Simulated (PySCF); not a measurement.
# C₅H₅S₂+: runs on many settings, part 2 of 2

PySCF 2.14.0. Atoms count from 0. The steps go on from the part before.

## (5) Spin-spin couplings: PBE0/def2-SVP

The job: settings as JSON, then the geometry in Å.

```
{"job": {"kind": "j", "xc": "PBE0", "basis": "def2-SVP", "scf": {"guess": "vsap"}, "grid": 3}, "charge": 1, "multiplicity": 1}
C     -2.316795    -0.300572     0.041250
C     -1.315920     0.564803     0.182883
C      0.082925     0.209449     0.122874
C      1.116528     1.085415     0.266616
S      2.709036     0.470578     0.163323
C      2.222943    -1.112212    -0.097209
S      0.579621    -1.441949    -0.149761
H     -2.155706    -1.353261    -0.131655
H     -3.340633     0.024538     0.096122
H     -1.514110     1.613289     0.354610
H      0.989268     2.139778     0.441356
H      2.944041    -1.900542    -0.228177
```

With the program's defaults for keys left out, this is: PBE0/def2-SVP indirect spin-spin coupling, non-relativistic, gas phase.

Log:

```text
final grid: 157392 points
cycle   1  E = -984.2281257327  dE =  3.127e+00  |g| = 3.654e+00  |ddm| = 8.449e+00
cycle   2  E = -959.1533537309  dE =  2.507e+01  |g| = 8.913e+00  |ddm| = 1.400e+01
cycle   3  E = -987.3916076732  dE = -2.824e+01  |g| = 2.176e+00  |ddm| = 1.092e+01
cycle   4  E = -987.9603772577  dE = -5.688e-01  |g| = 1.515e+00  |ddm| = 3.742e+00
cycle   5  E = -988.7017109691  dE = -7.413e-01  |g| = 2.792e-01  |ddm| = 1.839e+00
cycle   6  E = -988.7097426578  dE = -8.032e-03  |g| = 2.234e-01  |ddm| = 5.442e-01
cycle   7  E = -988.7232854941  dE = -1.354e-02  |g| = 6.038e-02  |ddm| = 3.256e-01
cycle   8  E = -988.7243845089  dE = -1.099e-03  |g| = 1.463e-02  |ddm| = 8.898e-02
cycle   9  E = -988.7244351633  dE = -5.065e-05  |g| = 6.207e-03  |ddm| = 2.025e-02
cycle  10  E = -988.7244449097  dE = -9.746e-06  |g| = 1.270e-03  |ddm| = 6.305e-03
cycle  11  E = -988.7244453009  dE = -3.912e-07  |g| = 4.286e-04  |ddm| = 1.576e-03
cycle  12  E = -988.7244453511  dE = -5.017e-08  |g| = 1.327e-04  |ddm| = 5.032e-04
cycle  13  E = -988.7244453539  dE = -2.837e-09  |g| = 9.365e-05  |ddm| = 2.636e-04
cycle  14  E = -988.7244453564  dE = -2.463e-09  |g| = 1.901e-05  |ddm| = 1.202e-04
cycle  15  E = -988.7244453565  dE = -9.823e-11  |g| = 5.549e-06  |ddm| = 2.438e-05
converged SCF energy = -988.7244453565

Indirect spin-spin couplings (Hz)
  i      j    bonds     total        FC       PSO       DSO        SD
  0 C    1 C    1    194.676   203.355    -8.843     0.165         -
  0 C    2 C    2    -12.051   -12.365     0.313     0.001         -
  0 C    3 C    3     15.893    15.459     0.502    -0.068         -
  0 C    4 S    4     -0.723    -0.621    -0.083    -0.019         -
  0 C    5 C    4      3.033     3.160    -0.055    -0.072         -
  0 C    6 S    3      3.944     3.650     0.287     0.006         -
  0 C    7 H    1    216.600   216.252    -0.332     0.680         -
  0 C    8 H    1    241.095   240.994    -0.462     0.563         -
  0 C    9 H    2    -10.401    -8.654    -1.239    -0.509         -
  0 C   10 H    4     -2.648    -2.677     0.293    -0.265         -
  0 C   11 H    5     -0.834    -0.702     0.161    -0.292         -
  1 C    2 C    1    151.116   153.564    -2.754     0.306         -
  1 C    3 C    2      0.089     0.008     0.061     0.020         -
  1 C    4 S    3      1.180     1.287    -0.088    -0.018         -
  1 C    5 C    3      1.471     1.607    -0.062    -0.075         -
  1 C    6 S    2      3.687     3.941    -0.255     0.001         -
  1 C    7 H    2     -9.441    -7.737    -1.266    -0.437         -
  1 C    8 H    2     -6.918    -5.236    -1.211    -0.471         -
  1 C    9 H    1    236.600   235.653     0.018     0.929         -
  1 C   10 H    3      5.679     5.698    -0.104     0.084         -
  1 C   11 H    4      0.919     1.155     0.151    -0.387         -
  2 C    3 C    1    182.910   189.499    -6.908     0.319         -
  2 C    4 S    2     -2.686    -2.341    -0.346     0.002         -
  2 C    5 C    2      6.052     6.466    -0.463     0.050         -
  2 C    6 S    1    -14.046    -8.247    -5.859     0.060         -
  2 C    7 H    3     13.945    13.941    -0.131     0.135         -
  2 C    8 H    3     18.799    18.913     0.262    -0.377         -
  2 C    9 H    2      7.992     8.343    -0.310    -0.042         -
  2 C   10 H    2      1.312     2.420    -0.901    -0.207         -
  2 C   11 H    3      7.266     7.607     0.149    -0.491         -
  3 C    4 S    1    -13.217    -7.310    -5.956     0.049         -
  3 C    5 C    2      2.962     3.487    -0.562     0.037         -
  3 C    6 S    2     -2.165    -1.754    -0.412     0.001         -
  3 C    7 H    4     -3.317    -3.311     0.251    -0.257         -
  3 C    8 H    4     -2.189    -2.199     0.278    -0.268         -
  3 C    9 H    3      5.293     5.285    -0.163     0.171         -
  3 C   10 H    1    268.972   268.474    -0.559     1.057         -
  3 C   11 H    3      6.064     6.422     0.185    -0.544         -
  4 S    5 C    1    -18.885    -9.466    -9.468     0.050         -
  4 S    8 H    5      0.195     0.261     0.009    -0.076         -
  4 S   10 H    2      7.250     8.306    -0.986    -0.069         -
  4 S   11 H    2      4.763     6.349    -1.503    -0.083         -
  5 C    6 S    1    -19.105   -10.151    -9.005     0.052         -
  5 C    7 H    5     -1.019    -0.858     0.101    -0.263         -
  5 C    8 H    5     -1.257    -1.119     0.166    -0.304         -
  5 C   10 H    3      9.247     9.614     0.161    -0.529         -
  5 C   11 H    1    284.393   284.231    -0.880     1.041         -
  6 S    7 H    4     -0.297    -0.359    -0.045     0.107         -
  6 S    9 H    3      2.758     2.874    -0.002    -0.115         -
  6 S   10 H    3      1.570     1.750    -0.041    -0.139         -
  6 S   11 H    2      5.436     6.940    -1.428    -0.076         -
  7 H    8 H    2     -7.327    -6.608     2.635    -3.354         -
  7 H    9 H    3     11.489    12.898     1.725    -3.134         -
  7 H   10 H    5      0.464     0.858     0.825    -1.218         -
  7 H   11 H    6     -0.198     0.343     0.368    -0.909         -
  8 H    9 H    3      9.228     9.588     0.230    -0.589         -
  8 H   10 H    5      0.733     0.943     0.598    -0.808         -
  8 H   11 H    6     -0.182     0.299     0.641    -1.123         -
  9 H   11 H    5      0.368     1.032     0.808    -1.472         -
 10 H   11 H    4      0.500     1.556     1.221    -2.277         -
```

It took 26 s on 1 thread of Intel Xeon Platinum 8488C, shared host; peak memory 0.8 GiB.

The basis is not made for couplings: without tight functions at the nuclei these values are rough.

In short: J(C5,H11) 284.4 Hz, J(C3,H10) 269.0 Hz, J(C0,H8) 241.1 Hz.

## (6) Shielding tensors: B3LYP/IGLO-II in water

Settings changed since step 5:

```diff
@@ -1,2 +1,2 @@
-{"job": {"kind": "j", "xc": "PBE0", "basis": "def2-SVP", "scf": {"guess": "vsap"}, "grid": 3}, "charge": 1, "multiplicity": 1}
+{"job": {"kind": "nmr", "xc": "B3LYP", "basis": "IGLO-II", "solvent": "water", "pop": true}, "charge": 1, "multiplicity": 1}
 C     -2.316795    -0.300572     0.041250
```

Level: GIAO B3LYP/IGLO-II NMR shielding, non-relativistic, IEF-PCM water.

Log:

```text
coarse grid: 11784 points
cycle   1  E = -989.6945846757  dE =  1.386e+00  |g| = 4.246e-01  |ddm| = 3.281e+00
cycle   2  E = -989.6747803401  dE =  1.980e-02  |g| = 4.526e-01  |ddm| = 7.158e-01
cycle   3  E = -989.7258936352  dE = -5.111e-02  |g| = 1.161e-01  |ddm| = 4.299e-01
cycle   4  E = -989.7286410696  dE = -2.747e-03  |g| = 5.934e-02  |ddm| = 1.151e-01
cycle   5  E = -989.7294932473  dE = -8.522e-04  |g| = 1.192e-02  |ddm| = 4.705e-02
cycle   6  E = -989.7295232434  dE = -3.000e-05  |g| = 4.572e-03  |ddm| = 9.484e-03
cycle   7  E = -989.7295283244  dE = -5.081e-06  |g| = 1.111e-03  |ddm| = 3.433e-03
final grid: 106392 points
cycle   8  E = -989.7477634737  dE = -4.090e-05  |g| = 6.378e-03  |ddm| = 2.274e-02
cycle   9  E = -989.7477549335  dE =  8.540e-06  |g| = 8.275e-03  |ddm| = 9.621e-03
cycle  10  E = -989.7477715256  dE = -1.659e-05  |g| = 1.266e-03  |ddm| = 6.414e-03
cycle  11  E = -989.7477718938  dE = -3.681e-07  |g| = 4.260e-04  |ddm| = 1.024e-03
cycle  12  E = -989.7477719385  dE = -4.471e-08  |g| = 1.083e-04  |ddm| = 3.235e-04
cycle  13  E = -989.7477719410  dE = -2.510e-09  |g| = 3.334e-05  |ddm| = 8.877e-05
cycle  14  E = -989.7477719412  dE = -2.221e-10  |g| = 1.769e-05  |ddm| = 3.681e-05
converged SCF energy = -989.7477719412

GIAO shielding tensors (ppm)
atom      isotropic    diamagn.    paramagn.     s11        s22        s33       span
  0 C       48.832     253.394    -204.562    -60.939     47.568    159.866    220.805
  1 C       49.420     252.574    -203.154    -61.075     56.304    153.033    214.108
  2 C        9.912     252.776    -242.864    -54.455    -10.693     94.883    149.338
  3 C       36.988     253.163    -216.175    -41.151     23.902    128.214    169.365
  4 S       65.707    1058.071    -992.364   -162.276     55.097    304.300    466.576
  5 C      -11.219     255.240    -266.459   -141.003    -32.585    139.930    280.933
  6 S       79.411    1059.357    -979.946   -135.495     47.580    326.148    461.643
  7 H       25.307      31.722      -6.416     22.616     23.138     30.167      7.550
  8 H       25.850      28.975      -3.126     23.838     24.925     28.786      4.948
  9 H       24.690      30.278      -5.588     21.760     24.312     27.998      6.238
 10 H       23.561      29.645      -6.084     20.290     24.243     26.151      5.861
 11 H       21.792      26.633      -4.841     19.871     21.121     24.385      4.514
```

Wall time 33 s (1 thread of Intel Xeon Platinum 8488C, shared host); peak memory 0.91 GiB.

This run: σ C5 -11.2, C2 9.9, C3 37.0, C0 48.8, H11 21.79, H10 23.56 ppm.

## (7) Run by run: spin-spin couplings

Couplings (Hz), with basis size and wall time:

| run | C5–H11 | C3–H10 | C0–H8 | C1–H9 | C0–H7 | C0–C1 | C2–C3 | functions | time |
| --- | --- | --- | --- | --- | --- | --- | --- | --- | --- |
| OLYP/6-31G* | 204.8 | 194.4 | 174.5 | 171.9 | 162.3 | 79.2 | 79.1 | 116 | 21 s |
| PBE0/def2-SVP | 284.4 | 269.0 | 241.1 | 236.6 | 216.6 | 194.7 | 182.9 | 131 | 26 s |

## (8) Side by side: NMR shifts

Isotropic shieldings (ppm) of some atoms, chosen among heavy atoms and hydrogens apart, with basis size and wall time:

| run | C5 | C0 | C3 | C1 | H11 | H10 | S6 | functions | time |
| --- | --- | --- | --- | --- | --- | --- | --- | --- | --- |
| LDA/pcSseg-0 | -3.4 | 35.1 | 41.0 | 54.9 | 23.05 | 24.34 | 102 | 81 | 12 s |
| B3LYP/IGLO-II in water | -11.2 | 48.8 | 37.0 | 49.4 | 21.79 | 23.56 | 79 | 210 | 33 s |

## (9) Summary of results

What follows sums up all 2 parts.

| quantity | value |
| --- | --- |
| largest coupling of the table (OLYP/6-31G*) | 1J(C,H) C5–H11, 204.8 Hz |
| lowest singlet (PBE0/def2-SVPD) | 3.37 eV (368 nm), f = 0.040 |
| lowest triplet | 2.49 eV |
| 13C shifts against TMS (LDA/pcSseg-0) | 196.0, 179.3, 157.6, 151.6, 137.8 ppm |
| 1H shifts against TMS (LDA/pcSseg-0) | 9.66, 8.37, 7.79, 7.70, 7.43 ppm |
| shieldings of S (LDA/pcSseg-0) | S4 69.5, S6 101.8 ppm |
| range of J(C5,H11), mean over like pairs | 204.8 to 284.4 Hz |
| range of the shielding of S6 | 79 to 102 ppm |

Single values in the summary come from the first run of each kind that ended normally (OLYP/6-31G*; PBE0/def2-SVPD; LDA/pcSseg-0), which need not be the best level. In the run at OLYP/6-31G*, the largest coupling of the table is C5–H11, 204.8 Hz, of which the Fermi-contact term gives 204.3 Hz. Couplings across rotatable bonds belong to this one conformer; where others are populated, the observed values are averages. The lowest singlet, at 3.37 eV, is HOMO→LUMO 0.99 and is weak. The lowest triplet lies 0.88 eV below the lowest singlet (triplets in Tamm-Dancoff, singlets in full TDDFT). NICS(1)zz of -22 ppm above the planar ring from C2 marks a diatropic (aromatic) ring current. The coupling C5–H11, as a mean over pairs of its kind, runs from 204.8 Hz (OLYP/6-31G*) to 284.4 Hz (PBE0/def2-SVP). Across the 2 runs the shielding of S6 moves most, between 79 (B3LYP/IGLO-II in water) and 102 ppm (LDA/pcSseg-0). Couplings from bases without tight functions are rough.
